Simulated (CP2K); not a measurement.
**PM6 run of CH4AlFS (SMILES F[CH2][AlH][SH])**

What is the energy change on altering one bond length of CH4AlFS at PM6? 

The calculation is run with CP2K 2026.2.

## (1) Starting point

CH4AlFS: 8 atoms, total charge 0, spin state singlet. As SMILES, `F[CH2][AlH][SH]`. The shape comes from a force field and isn't a relaxed structure. This is one conformer, not always the lowest.

Bond lengths: F1–C2 1.321 Å, C2–Al3 1.984 Å, Al3–S4 2.187 Å, C2–H5 1.091 Å, C2–H6 1.122 Å, Al3–H7 1.642 Å, S4–H8 1.425 Å. Angles: F1–C2–Al3 107.3°, C2–Al3–S4 121.8°, F1–C2–H5 110.7°, F1–C2–H6 109.3°, Al3–C2–H5 109.6°, Al3–C2–H6 110.8°, C2–Al3–H7 118.7°, S4–Al3–H7 119.4°, Al3–S4–H8 91.5°, H5–C2–H6 109.1°.

## (2) The energy at PM6

The input, calc.inp:

```
&FORCE_EVAL
 METHOD Quickstep
 &DFT
  CHARGE 0
  MULTIPLICITY 1
  ! Quickstep
  &QS
   METHOD PM6
   EPS_DEFAULT 1.0E-10
   &SE
    &COULOMB
     CUTOFF [angstrom] 50
     RC_RANGE [angstrom] 0
    &END COULOMB
    &EXCHANGE
     CUTOFF [angstrom] 50
     RC_RANGE [angstrom] 0
    &END EXCHANGE
   &END SE
  &END QS
  ! no periodic images
  &POISSON
   PERIODIC NONE
   POISSON_SOLVER ANALYTIC
  &END POISSON
  &SCF
   SCF_GUESS ATOMIC
   EPS_SCF 1.0E-07
   MAX_SCF 150
   ADDED_MOS 2
   &DIAGONALIZATION
    ALGORITHM STANDARD
   &END DIAGONALIZATION
   &MIXING
    METHOD DIRECT_P_MIXING
    ALPHA 0.4
   &END MIXING
  &END SCF
  &PRINT
   &MOMENTS
    PERIODIC F
    REFERENCE COM
    MAX_MOMENT 1
   &END MOMENTS
   &MO ON
    ENERGIES T
    OCCUPATION_NUMBERS T
    NDIGITS 6
    &EACH
     QS_SCF 0
    &END EACH
    ADD_LAST NUMERIC
   &END MO
   &HIRSHFELD OFF
   &END HIRSHFELD
  &END PRINT
 &END DFT
 &SUBSYS
  &CELL
   ABC [angstrom] 13.6 14 12.1
   PERIODIC NONE
  &END CELL
  &COORD
   F     -0.850700     1.616400    -0.466000
   C      0.191700     1.240900     0.253500
   Al     0.463000    -0.698300    -0.068200
   S     -1.054600    -2.179800     0.467400
   H      0.010300     1.414100     1.315600
   H      1.092900     1.827800    -0.066000
   H      1.902400    -1.203700    -0.674800
   H     -1.663000    -2.074400    -0.817200
  &END COORD
  &TOPOLOGY
   &CENTER_COORDINATES
   &END CENTER_COORDINATES
  &END TOPOLOGY
 &END SUBSYS
&END FORCE_EVAL
&GLOBAL
 PROJECT_NAME calc
 RUN_TYPE ENERGY
 PRINT_LEVEL MEDIUM
&END GLOBAL
```

Command:

```console
$ OMP_NUM_THREADS=1 cp2k.psmp calc.inp > calc.out
```

The log of the run:

```text
CP2K| version string:                                       CP2K version 2026.2
[...]
 GLOBAL| Method name                                                        CP2K
[...]
 GLOBAL| Run type                                                         ENERGY
[...]
                             - Atoms:                                          8
[...]
                             - Spherical basis functions:                     30
[...]
 Number of electrons:                                                         24
[...]
     1 P_Mix/Diag. 0.40E+00    0.0     0.81976284       -27.3582501847 -2.74E+01
[...]
    41 DIIS/Diag.  0.93E-07    0.0     0.00000010       -32.0968393964 -4.26E-14
  *** SCF run converged in    41 steps ***
  Core-core repulsion energy [eV]:                           1199.06823584141648
  Core Hamiltonian energy [eV]:                             -1418.91641330343441
  Two-electron integral energy [eV]:                        -1307.10247986874265
  Electronic energy [eV]:                                   -2072.46765323780573
  Total energy [eV]:                                         -873.39941739638925
  Atomic reference energy [eV]:                               871.74549373705599
  Heat of formation [kcal/mol]:                               -38.14038867821868
[...]
 SE_DIPOLE| Moment [Debye]         -1.61858175      -0.52690100       0.64794324
 SE_DIPOLE| Derivative [a.u.]       0.00000000       0.00000000       0.00000000
 ENERGY| Total FORCE_EVAL ( QS ) energy [hartree]            -32.096839396352600
[...]
```

Wall time 1.1 s (1 thread of Intel Xeon Platinum 8488C (Sapphire Rapids), shared host); peak memory 0.18 GiB.

## (3) The distorted shape, same level

The input, job.inp:

```
&FORCE_EVAL
   METHOD QS
   &DFT
      CHARGE 0
      MULTIPLICITY 1
      &QS
         METHOD PM6
         EPS_DEFAULT 1.0E-10
         &SE
            &COULOMB
               CUTOFF [angstrom] 50
               RC_RANGE [angstrom] 0
            &END
            &EXCHANGE
               CUTOFF [angstrom] 50
               RC_RANGE [angstrom] 0
            &END
         &END
      &END
      # isolated system
      &POISSON
         PERIODIC NONE
         POISSON_SOLVER ANALYTIC
      &END
      # self-consistent field
      &SCF
         SCF_GUESS ATOMIC
         EPS_SCF 1.0E-07
         MAX_SCF 150
         ADDED_MOS 2
         &DIAGONALIZATION
            ALGORITHM STANDARD
         &END
         &MIXING
            METHOD DIRECT_P_MIXING
            ALPHA 0.4
         &END
      &END
      &PRINT
         &MOMENTS
            PERIODIC F
            REFERENCE COM
            MAX_MOMENT 1
         &END
         &MO ON
            ENERGIES T
            OCCUPATION_NUMBERS T
            NDIGITS 6
            &EACH
               QS_SCF 0
            &END
            ADD_LAST NUMERIC
         &END
         &HIRSHFELD OFF
         &END
      &END
   &END
   &SUBSYS
      &CELL
         ABC [angstrom] 13.7 14.2 12.1
         PERIODIC NONE
      &END
      &COORD
         F     -0.698916     1.764574    -0.519568
         C      0.343484     1.389074     0.199932
         Al     0.614784    -0.550126    -0.121768
         S     -1.054600    -2.179800     0.467400
         H      0.162084     1.562274     1.262032
         H      1.244684     1.975974    -0.119568
         H      2.054184    -1.055526    -0.728368
         H     -1.663000    -2.074400    -0.817200
      &END
      &TOPOLOGY
         &CENTER_COORDINATES
         &END
      &END
   &END
&END

&GLOBAL
   PROJECT_NAME job
   RUN_TYPE ENERGY
   PRINT_LEVEL MEDIUM
&END
```

Command:

```console
$ OMP_NUM_THREADS=1 cp2k.psmp job.inp > job.out
```

The log of the run:

```text
CP2K| version string:                                       CP2K version 2026.2
[...]
 GLOBAL| Method name                                                        CP2K
[...]
 GLOBAL| Run type                                                         ENERGY
[...]
                             - Atoms:                                          8
[...]
                             - Spherical basis functions:                     30
[...]
 Number of electrons:                                                         24
[...]
     1 P_Mix/Diag. 0.40E+00    0.0     0.83262957       -27.4436551847 -2.74E+01
[...]
    43 DIIS/Diag.  0.91E-07    0.0     0.00000010       -32.0811026515 -2.13E-14
  *** SCF run converged in    43 steps ***
  Core-core repulsion energy [eV]:                           1176.75093694359271
  Core Hamiltonian energy [eV]:                             -1416.57792663301802
  Two-electron integral energy [eV]:                        -1266.28841820335742
  Electronic energy [eV]:                                   -2049.72213573469662
  Total energy [eV]:                                         -872.97119879110403
  Atomic reference energy [eV]:                               871.74549373705599
  Heat of formation [kcal/mol]:                               -28.26543226613825
[...]
 SE_DIPOLE| Moment [Debye]         -2.50289020      -1.44015311       0.89603660
 SE_DIPOLE| Derivative [a.u.]       0.00000000       0.00000000       0.00000000
 ENERGY| Total FORCE_EVAL ( QS ) energy [hartree]            -32.081102651483519
[...]
```

Run time: 1.2 s. Hardware: 1 thread of Intel Xeon Platinum 8488C (Sapphire Rapids), shared host; peak memory 0.19 GiB.

## (4) Outcome

Level: PM6.

| quantity | value |
| --- | --- |
| first shape: total energy | -32.09684 Eh |
| first shape: dipole moment | 1.82 D |
| first shape: HOMO energy | -9.28 eV |
| first shape: LUMO energy | 0.21 eV |
| first shape: HOMO–LUMO gap | 9.49 eV |
| first shape: heat of formation | -38.1 kcal/mol |
| distorted shape: total energy | -32.08110 Eh |
| distorted shape: dipole moment | 3.02 D |
| distorted shape: HOMO energy | -9.01 eV |
| distorted shape: LUMO energy | 0.10 eV |
| distorted shape: HOMO–LUMO gap | 9.11 eV |
| distorted shape: heat of formation | -28.3 kcal/mol |
| energy change with the Al3–S4 bond stretched from 2.187 to 2.406 Å | 0.428 eV |

What this shows: With the Al3–S4 bond stretched from 2.187 to 2.406 Å the energy rises by 0.43 eV (9.9 kcal/mol). The first shape isn't relaxed at this level, so the change isn't measured from a minimum. Mulliken charges (first shape) run from -0.52 on S4 to +0.61 on Al3.
